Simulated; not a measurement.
**C2H12Si3: a torsion, relaxed point by point**

The task, for C2H12Si3: a torsion, relaxed point by point.

Program: an electronic-structure code. Level of theory: the levels named in each step. These are calculated values, not measurements.

## (1) Starting point

Bond lengths (14 of 16 bonds, heavy atoms first): Si1–C2 1.897 Å, C2–Si3 1.903 Å, Si3–C4 1.898 Å, C4–Si5 1.895 Å, Si1–H6 1.467 Å, Si1–H7 1.465 Å, Si1–H8 1.466 Å, C2–H9 1.090 Å, C2–H10 1.091 Å, Si3–H11 1.468 Å, Si3–H12 1.471 Å, C4–H13 1.091 Å, C4–H14 1.090 Å, Si5–H15 1.468 Å. Angles (14 of 30 angles, heavy atoms first): Si1–C2–Si3 115.7°, C2–Si3–C4 109.5°, Si3–C4–Si5 115.6°, Si1–C2–H9 108.6°, Si1–C2–H10 108.7°, Si3–C2–H9 108.6°, Si3–C2–H10 108.9°, C2–Si1–H6 109.7°, C2–Si1–H7 109.8°, C2–Si1–H8 110.6°, C2–Si3–H11 109.6°, C2–Si3–H12 109.3°, C4–Si3–H11 110.3°, C4–Si3–H12 109.7°.

Coordinates:

```xyz
17

Si    2.7211   -0.4515   -0.3240
C     1.4833   -0.7114    1.0904
Si   -0.1314    0.2872    0.9665
C    -1.1228   -0.2972   -0.5429
Si   -2.7531    0.6172   -0.8563
H     3.9240   -1.2556   -0.0819
H     3.0968    0.9620   -0.4010
H     2.1384   -0.8705   -1.6025
H     1.9738   -0.4625    2.0317
H     1.2394   -1.7726    1.1517
H     0.1821    1.7168    0.8472
H    -0.9244    0.0849    2.1893
H    -1.3327   -1.3623   -0.4364
H    -0.4944   -0.2032   -1.4290
H    -3.4333    0.0181   -2.0109
H    -3.6251    0.5133    0.3157
H    -2.4856    2.0280   -1.1421
```

## (2) A rough first relaxation, PBE-D4/def2-SVP

This run stands in another session on the same molecule. It ended at:

```xyz
17

Si    2.7289   -0.4623   -0.3029
C     1.4936   -0.7074    1.1089
Si   -0.1310    0.2554    0.9448
C    -1.1230   -0.3120   -0.5642
Si   -2.7462    0.6156   -0.8533
H     3.9802   -1.2708   -0.0812
H     3.1112    0.9898   -0.4147
H     2.1268   -0.8889   -1.6168
H     1.9861   -0.4087    2.0602
H     1.2605   -1.7907    1.2013
H     0.1749    1.7267    0.8185
H    -0.9668    0.0633    2.1853
H    -1.3469   -1.3957   -0.4551
H    -0.4916   -0.2107   -1.4735
H    -3.4892    0.0564   -2.0386
H    -3.6362    0.5064    0.3568
H    -2.4751    2.0743   -1.1097
```

## (3) Relaxation, PBE0-D4/def2-TZVP

This run stands in another session on the same molecule. It ended at:

```xyz
17

Si    2.6667   -0.5301   -0.3108
C     1.4805   -0.6792    1.1276
Si   -0.1235    0.2696    0.9292
C    -1.0645   -0.2496   -0.6033
Si   -2.7143    0.6063   -0.8216
H     3.9615   -1.2015   -0.0166
H     2.9368    0.9019   -0.6120
H     2.0872   -1.1574   -1.5296
H     1.9818   -0.3188    2.0329
H     1.2529   -1.7383    1.2904
H     0.1823    1.7251    0.8454
H    -0.9853    0.0544    2.1260
H    -1.2337   -1.3317   -0.5685
H    -0.4486   -0.0521   -1.4875
H    -3.3860    0.1642   -2.0740
H    -3.6112    0.2975    0.3244
H    -2.5265    2.0805   -0.8864
```

## (4) Turn 0°, PBE0-D4/def2-TZVP

File input.yaml:

```yaml
crystal:
  periodic: [false, false, false]
  atoms:
    - { symbol: Si, position_ang: [2.66662112, -0.53023765, -0.31085224] }
    - { symbol: C, position_ang: [1.48046477, -0.6791321, 1.12764751] }
    - { symbol: Si, position_ang: [-0.12343904, 0.26986713, 0.92930045] }
    - { symbol: C, position_ang: [-1.06443612, -0.24935848, -0.603201] }
    - { symbol: Si, position_ang: [-2.71435615, 0.60616148, -0.82161408] }
    - { symbol: H, position_ang: [3.96134777, -1.20176606, -0.01673914] }
    - { symbol: H, position_ang: [2.93693818, 0.90178384, -0.61196779] }
    - { symbol: H, position_ang: [2.08696549, -1.15737294, -1.52965016] }
    - { symbol: H, position_ang: [1.98193088, -0.31887901, 2.03286645] }
    - { symbol: H, position_ang: [1.25278101, -1.73829897, 1.29040323] }
    - { symbol: H, position_ang: [0.1823947, 1.72530509, 0.84542437] }
    - { symbol: H, position_ang: [-0.98526373, 0.05454688, 2.12610726] }
    - { symbol: H, position_ang: [-1.23340738, -1.33156785, -0.56837893] }
    - { symbol: H, position_ang: [-0.44841472, -0.05183243, -1.48731168] }
    - { symbol: H, position_ang: [-3.3857422, 0.16413615, -2.07404254] }
    - { symbol: H, position_ang: [-3.61127337, 0.29703621, 0.32410902] }
    - { symbol: H, position_ang: [-2.5269312, 2.0804287, -0.88634074] }
basis:
  gaussian: { orbitals: def2-TZVP }
hamiltonian:
  xc: pbe0
  dispersion: d4
output:
  forces: true
```

Run with:

```bash
$ dft run input.yaml --threads 8 --pin off --max-ram 22528MiB --backend cpu --events-out ev --progress --plain --runs-dir out
```

Log, shortened:

```text
Warning: RAYON_NUM_THREADS=8 ignored (pool sized by the plan → 8); use --threads N
[...]
Functional definition: PBE0
[...]
1692 factors; their error is unknown
[...]
mean field -25891.66549561 eV, -951.5011569626 hartree, gradient 7.3e-5 eV, S^2 0.000000; 0 other end points of the search recorded, 0 dependent functions left out
[...]
reference -25891.66553949 eV, -951.5011585751 hartree; 33, 33 occupied and 212, 212 virtual orbitals, 1692 factors
Total energy: -25892.03152876 eV, -951.5146084328 hartree
Atom 0 at     2.666621    -0.530238    -0.310852 Å, force     0.000441     0.000226    -0.000041 eV/Å
Atom 1 at     1.480465    -0.679132     1.127648 Å, force     0.000129     0.000376     0.000386 eV/Å
[...]
Atom 9 at     1.252781    -1.738299     1.290403 Å, force    -0.000174     0.000022     0.000008 eV/Å
Atom 10 at     0.182395     1.725305     0.845424 Å, force     0.000124    -0.000109    -0.000195 eV/Å
Atom 11 at    -0.985264     0.054547     2.126107 Å, force    -0.000062    -0.000053    -0.000070 eV/Å
Atom 12 at    -1.233407    -1.331568    -0.568379 Å, force     0.000264    -0.000109     0.000038 eV/Å
Atom 13 at    -0.448415    -0.051832    -1.487312 Å, force     0.000088    -0.000058    -0.000054 eV/Å
Atom 14 at    -3.385742     0.164136    -2.074043 Å, force    -0.000098     0.000098    -0.000123 eV/Å
Atom 15 at    -3.611273     0.297036     0.324109 Å, force    -0.000182    -0.000317    -0.000106 eV/Å
Atom 16 at    -2.526931     2.080429    -0.886341 Å, force    -0.000072     0.000080    -0.000064 eV/Å
Dipole moment:     0.101887    -0.211145     0.058643 e Å
```

Wall time 3 s (8 threads of Arm Neoverse V1, shared host); peak memory 0.82 GiB.

The dihedral of atoms 3, 2, 1, 6 is held, and an outer optimiser relaxed the rest on the program's forces (PBE0-D4/def2-TZVP); its steps aren't shown.

## (5) Turn 20°, PBE0-D4/def2-TZVP

File input.yaml:

```yaml
crystal:
  periodic: [false, false, false]
  atoms:
    - { symbol: Si, position_ang: [2.72414526, -0.41768581, -0.27603503] }
    - { symbol: C, position_ang: [1.46815901, -0.74440765, 1.07212869] }
    - { symbol: Si, position_ang: [-0.120771, 0.23646801, 0.90624907] }
    - { symbol: C, position_ang: [-1.14442491, -0.35105078, -0.54579974] }
    - { symbol: Si, position_ang: [-2.71295909, 0.62822769, -0.83231058] }
    - { symbol: H, position_ang: [3.7911179, -1.45477036, -0.28863811] }
    - { symbol: H, position_ang: [3.35132749, 0.91575103, -0.07905428] }
    - { symbol: H, position_ang: [2.07227127, -0.42772951, -1.61511299] }
    - { symbol: H, position_ang: [1.93039651, -0.51917501, 2.03911977] }
    - { symbol: H, position_ang: [1.21707826, -1.81073982, 1.07962795] }
    - { symbol: H, position_ang: [0.20837362, 1.67926707, 0.72670128] }
    - { symbol: H, position_ang: [-0.92868649, 0.10956256, 2.15189638] }
    - { symbol: H, position_ang: [-1.41129051, -1.40198672, -0.38737805] }
    - { symbol: H, position_ang: [-0.53511127, -0.30765869, -1.4549976] }
    - { symbol: H, position_ang: [-3.48779969, 0.07566359, -1.97649763] }
    - { symbol: H, position_ang: [-3.57684297, 0.58891315, 0.3782909] }
    - { symbol: H, position_ang: [-2.38616432, 2.04838199, -1.12961106] }
basis:
  gaussian: { orbitals: def2-TZVP }
hamiltonian:
  xc: pbe0
  dispersion: d4
output:
  forces: true
```

Run with:

```bash
$ dft run input.yaml --threads 8 --pin off --max-ram 22528MiB --backend cpu --events-out ev --progress --plain --runs-dir out
```

Log, shortened:

```text
Warning: RAYON_NUM_THREADS=8 ignored (pool sized by the plan → 8); use --threads N
[...]
Functional definition: PBE0
[...]
1692 factors; their error is unknown
[...]
mean field -25891.66150786 eV, -951.5010104154 hartree, gradient 1.3e-5 eV, S^2 0.000000; 0 other end points of the search recorded, 0 dependent functions left out
[...]
reference -25891.66155179 eV, -951.5010120298 hartree; 33, 33 occupied and 212, 212 virtual orbitals, 1692 factors
[...]
Atom 12 at    -1.411291    -1.401987    -0.387378 Å, force     0.000386    -0.000184     0.000071 eV/Å
Atom 13 at    -0.535111    -0.307659    -1.454998 Å, force     0.000460    -0.000244     0.000237 eV/Å
Atom 14 at    -3.487800     0.075664    -1.976498 Å, force    -0.000004    -0.000000     0.000009 eV/Å
Atom 15 at    -3.576843     0.588913     0.378291 Å, force    -0.000002    -0.000023     0.000001 eV/Å
Atom 16 at    -2.386164     2.048382    -1.129611 Å, force    -0.000014     0.000003     0.000011 eV/Å
Dipole moment:     0.083646    -0.246088     0.063102 e Å
```

Run time: 3.1 s. Hardware: 8 threads of Arm Neoverse V1, shared host; peak memory 0.82 GiB.

## (6) Turn 40°, PBE0-D4/def2-TZVP

File input.yaml:

```yaml
crystal:
  periodic: [false, false, false]
  atoms:
    - { symbol: Si, position_ang: [2.71240362, -0.41272671, -0.27907077] }
    - { symbol: C, position_ang: [1.46709805, -0.74948396, 1.08187331] }
    - { symbol: Si, position_ang: [-0.11901402, 0.23472443, 0.9142133] }
    - { symbol: C, position_ang: [-1.13805846, -0.35372085, -0.54053461] }
    - { symbol: Si, position_ang: [-2.70288037, 0.62864988, -0.83657782] }
    - { symbol: H, position_ang: [3.48438776, -1.63557479, -0.62899218] }
    - { symbol: H, position_ang: [3.65656972, 0.65728185, 0.13662986] }
    - { symbol: H, position_ang: [2.02769229, 0.04340894, -1.52150174] }
    - { symbol: H, position_ang: [1.93227332, -0.53243437, 2.04839258] }
    - { symbol: H, position_ang: [1.20978924, -1.81383714, 1.0841884] }
    - { symbol: H, position_ang: [0.21472647, 1.67659186, 0.73454288] }
    - { symbol: H, position_ang: [-0.93298221, 0.1112742, 2.15646754] }
    - { symbol: H, position_ang: [-1.40822807, -1.40356173, -0.38050748] }
    - { symbol: H, position_ang: [-0.52474485, -0.31228169, -1.44716182] }
    - { symbol: H, position_ang: [-3.47331472, 0.07509484, -1.98326351] }
    - { symbol: H, position_ang: [-3.57286765, 0.59395175, 0.36977372] }
    - { symbol: H, position_ang: [-2.37128144, 2.04730635, -1.13548149] }
basis:
  gaussian: { orbitals: def2-TZVP }
hamiltonian:
  xc: pbe0
  dispersion: d4
output:
  forces: true
```

Run with:

```bash
$ dft run input.yaml --threads 8 --pin off --max-ram 22528MiB --backend cpu --events-out ev --progress --plain --runs-dir out
```

Log, shortened:

```text
Warning: RAYON_NUM_THREADS=8 ignored (pool sized by the plan → 8); use --threads N
[...]
Functional definition: PBE0
[...]
1692 factors; their error is unknown
[...]
mean field -25891.64166773 eV, -951.5002813039 hartree, gradient 1.3e-5 eV, S^2 0.000000; 0 other end points of the search recorded, 0 dependent functions left out
[...]
reference -25891.64171160 eV, -951.5002829164 hartree; 33, 33 occupied and 212, 212 virtual orbitals, 1692 factors
[...]
Atom 12 at    -1.408228    -1.403562    -0.380507 Å, force    -0.000034    -0.000133    -0.000011 eV/Å
Atom 13 at    -0.524745    -0.312282    -1.447162 Å, force    -0.000280    -0.001024    -0.000361 eV/Å
Atom 14 at    -3.473315     0.075095    -1.983264 Å, force     0.000033     0.000000    -0.000035 eV/Å
Atom 15 at    -3.572868     0.593952     0.369774 Å, force     0.000040     0.000035    -0.000026 eV/Å
Atom 16 at    -2.371281     2.047306    -1.135481 Å, force     0.000011    -0.000011     0.000009 eV/Å
Dipole moment:     0.086486    -0.249255     0.065138 e Å
```

Run time: 3.1 s. Hardware: 8 threads of Arm Neoverse V1, shared host; peak memory 0.82 GiB.

## (7) Turn 60°, PBE0-D4/def2-TZVP

File input.yaml:

```yaml
crystal:
  periodic: [false, false, false]
  atoms:
    - { symbol: Si, position_ang: [2.68183221, -0.43919104, -0.30086786] }
    - { symbol: C, position_ang: [1.47231559, -0.72910147, 1.10712516] }
    - { symbol: Si, position_ang: [-0.12647471, 0.23197655, 0.93784182] }
    - { symbol: C, position_ang: [-1.10950533, -0.32896843, -0.55265267] }
    - { symbol: Si, position_ang: [-2.69009588, 0.62995677, -0.84232649] }
    - { symbol: H, position_ang: [3.09472626, -1.72273124, -0.92941383] }
    - { symbol: H, position_ang: [3.8966812, 0.26795367, 0.18317682] }
    - { symbol: H, position_ang: [2.06835361, 0.399844, -1.36900399] }
    - { symbol: H, position_ang: [1.95323456, -0.45764342, 2.05172272] }
    - { symbol: H, position_ang: [1.23319733, -1.79539971, 1.1676868] }
    - { symbol: H, position_ang: [0.18912571, 1.68254692, 0.80700219] }
    - { symbol: H, position_ang: [-0.9615639, 0.05792219, 2.16012565] }
    - { symbol: H, position_ang: [-1.35962524, -1.38903191, -0.4322531] }
    - { symbol: H, position_ang: [-0.48395366, -0.24377869, -1.4480488] }
    - { symbol: H, position_ang: [-3.42936735, 0.10025194, -2.02035829] }
    - { symbol: H, position_ang: [-3.57883721, 0.53564352, 0.34700721] }
    - { symbol: H, position_ang: [-2.38384867, 2.0646074, -1.08701789] }
basis:
  gaussian: { orbitals: def2-TZVP }
hamiltonian:
  xc: pbe0
  dispersion: d4
output:
  forces: true
```

Run with:

```bash
$ dft run input.yaml --threads 8 --pin off --max-ram 22528MiB --backend cpu --events-out ev --progress --plain --runs-dir out
```

Log, shortened:

```text
Warning: RAYON_NUM_THREADS=8 ignored (pool sized by the plan → 8); use --threads N
[...]
Functional definition: PBE0
[...]
1692 factors; their error is unknown
[...]
mean field -25891.62405714 eV, -951.4996341268 hartree, gradient 1.2e-5 eV, S^2 0.000000; 0 other end points of the search recorded, 0 dependent functions left out
[...]
reference -25891.62410090 eV, -951.4996357348 hartree; 33, 33 occupied and 212, 212 virtual orbitals, 1692 factors
[...]
Atom 12 at    -1.359625    -1.389032    -0.432253 Å, force     0.000208    -0.000034     0.000030 eV/Å
Atom 13 at    -0.483954    -0.243779    -1.448049 Å, force     0.000167     0.000261     0.000305 eV/Å
Atom 14 at    -3.429367     0.100252    -2.020358 Å, force     0.000009     0.000190    -0.000078 eV/Å
Atom 15 at    -3.578837     0.535644     0.347007 Å, force    -0.000052    -0.000157    -0.000021 eV/Å
Atom 16 at    -2.383849     2.064607    -1.087018 Å, force    -0.000074     0.000083     0.000144 eV/Å
Dipole moment:     0.094071    -0.237876     0.064949 e Å
```

It took 3.1 s on 8 threads of Arm Neoverse V1, shared host; peak memory 0.83 GiB.

## (8) Turn 80°, PBE0-D4/def2-TZVP

File input.yaml:

```yaml
crystal:
  periodic: [false, false, false]
  atoms:
    - { symbol: Si, position_ang: [2.64058822, -0.49520664, -0.32108012] }
    - { symbol: C, position_ang: [1.47903652, -0.69686435, 1.14033984] }
    - { symbol: Si, position_ang: [-0.12770484, 0.24717011, 0.95465956] }
    - { symbol: C, position_ang: [-1.06267117, -0.27403102, -0.58134143] }
    - { symbol: Si, position_ang: [-2.68686459, 0.618533, -0.8401269] }
    - { symbol: H, position_ang: [2.65471158, -1.72766528, -1.15392561] }
    - { symbol: H, position_ang: [4.03229121, -0.22697988, 0.13011685] }
    - { symbol: H, position_ang: [2.21828759, 0.64101964, -1.18746065] }
    - { symbol: H, position_ang: [1.98085101, -0.34150136, 2.04603065] }
    - { symbol: H, position_ang: [1.26559392, -1.75938327, 1.29031477] }
    - { symbol: H, position_ang: [0.17969548, 1.70246023, 0.87491268] }
    - { symbol: H, position_ang: [-0.99396834, 0.02835345, 2.14784411] }
    - { symbol: H, position_ang: [-1.2595961, -1.35077153, -0.52930189] }
    - { symbol: H, position_ang: [-0.43026324, -0.10409481, -1.4600482] }
    - { symbol: H, position_ang: [-3.36317926, 0.15177396, -2.08089556] }
    - { symbol: H, position_ang: [-3.59916577, 0.37453328, 0.30924342] }
    - { symbol: H, position_ang: [-2.45708098, 2.08361687, -0.9545278] }
basis:
  gaussian: { orbitals: def2-TZVP }
hamiltonian:
  xc: pbe0
  dispersion: d4
output:
  forces: true
```

Run with:

```bash
$ dft run input.yaml --threads 8 --pin off --max-ram 22528MiB --backend cpu --events-out ev --progress --plain --runs-dir out
```

Log, shortened:

```text
Warning: RAYON_NUM_THREADS=8 ignored (pool sized by the plan → 8); use --threads N
[...]
Functional definition: PBE0
[...]
1692 factors; their error is unknown
[...]
mean field -25891.63078936 eV, -951.4998815312 hartree, gradient 1.2e-5 eV, S^2 0.000000; 0 other end points of the search recorded, 0 dependent functions left out
[...]
reference -25891.63083309 eV, -951.4998831385 hartree; 33, 33 occupied and 212, 212 virtual orbitals, 1692 factors
[...]
Atom 12 at    -1.259596    -1.350772    -0.529302 Å, force    -0.000411     0.000135     0.000474 eV/Å
Atom 13 at    -0.430263    -0.104095    -1.460048 Å, force    -0.000175    -0.000518    -0.000262 eV/Å
Atom 14 at    -3.363179     0.151774    -2.080896 Å, force     0.000070     0.000245    -0.000128 eV/Å
Atom 15 at    -3.599166     0.374533     0.309243 Å, force    -0.000050    -0.000219    -0.000082 eV/Å
Atom 16 at    -2.457081     2.083617    -0.954528 Å, force    -0.000048     0.000044     0.000240 eV/Å
Dipole moment:     0.102046    -0.214610     0.063566 e Å
```

It took 3.1 s on 8 threads of Arm Neoverse V1, shared host; peak memory 0.82 GiB.

(Part 1 of 3 ends here.)
